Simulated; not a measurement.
# InPN2: the cost of one run

Computed with an electronic-structure code (DFT PBE+D3(BJ), scalar-relativistic, plane waves, PAW, unless a step's input says otherwise).

2 further runs of the same task are left out: 2 set aside as unsound or not needed.

### Step 1. The starting structure

Symmetry: P3m1, No. 156, trigonal system. The conventional cell has a = 4.203 Å, b = 4.203 Å, c = 17.104 Å, α = 90.00°, β = 90.00°, γ = 120.00°. In (site symmetry 3m) is surrounded by 1 N at 2.34 Å and 3 P at 2.48 Å. Around P (site symmetry 3m) lie 3 In at 2.48 Å. N (site symmetry 3m) is surrounded by 1 N at 1.10 Å.

Coordinates:

```cif
data_structure
_symmetry_space_group_name_H-M 'P 1'
_symmetry_Int_Tables_number 1
_cell_length_a 4.2028
_cell_length_b 4.2028
_cell_length_c 17.1042
_cell_angle_alpha 90.000
_cell_angle_beta 90.000
_cell_angle_gamma 120.000
_cell_volume 261.64
loop_
_atom_site_label
_atom_site_type_symbol
_atom_site_fract_x
_atom_site_fract_y
_atom_site_fract_z
_atom_site_occupancy
In1 In 0.33333 0.66667 0.26334 1
P1 P 0.66667 0.33333 0.23386 1
N1 N 0.33333 0.66667 0.40015 1
N2 N 0.33333 0.66667 0.46446 1
```

This is the geometry of the first run shown, built on a cell relaxed beforehand with the same method.

### Step 2. The scan

Atoms count from 1 in the order of the input.

N2 is moved over the surface cell; relaxed at each place: the height of the adsorbate's atoms; substrate rigid; the origin of the map has the adsorbate above In1.

First coordinate, position of N3 along the first surface vector, from above In1: 9 values from 0.000 to 0.889, periodic. Second coordinate, position of N3 along the second surface vector, from above In1: 9 values from 0.000 to 0.889, periodic.

Relaxed at each point: the height of the adsorbate's atoms; substrate rigid. Points are written as (first, second).

The two vectors of the plane (Å): (4.203, 0.000, 0.000); (-2.101, 3.640, 0.000).

### Step 3. Grid point (0/9, 0/9) of the map's two axes

Contents of input.yaml:

```yaml
crystal:
  lattice:
    - [4.2027848238, 0.0, 0.0]
    - [-2.1013924119, 3.6397184241, 0.0]
    - [0.0, 0.0, 17.104237758]
  atoms:
    - { symbol: In, position: [0.3333333333, 0.6666666667, 0.2633404553] }
    - { symbol: P, position: [0.6666666667, 0.3333333333, 0.2338601729] }
    - { symbol: "N", position: [0.3333333333, 0.6666666667, 0.4001486564] }
    - { symbol: "N", position: [0.3333333333, 0.6666666667, 0.464460204] }
basis:
  ecutwfc: 420
kpoints:
  mp_grid: { grid: [9, 9, 1] }
hamiltonian:
  xc: pbe
  pseudopotentials: { kind: paw, paw: { folder: soft_1 } }
  dispersion: d3bj
scf:
  occupations: { method: gaussian, width: 0.05 }
output:
  forces: true
  eigenvalues: true
relax:
  adjacent_minimum: "off"
  f_tol: 0.025
  max_steps: 16
  constraints: [{ sites: [0, 1] }, { sites: [2, 3], fix: xy }]
efield:
  axis: 3
  dipole_correction: true
  ramp_width: 0.04
```

On the command line:

```sh
> dft run input.yaml --threads 1 --pin off --max-ram 3072MiB --backend cpu --events-out ev --progress --plain --runs-dir out
```

What time and memory should one allow on 1 thread of Arm Neoverse V2, shared host?

About 55 s, with a peak of 0.41 GiB.
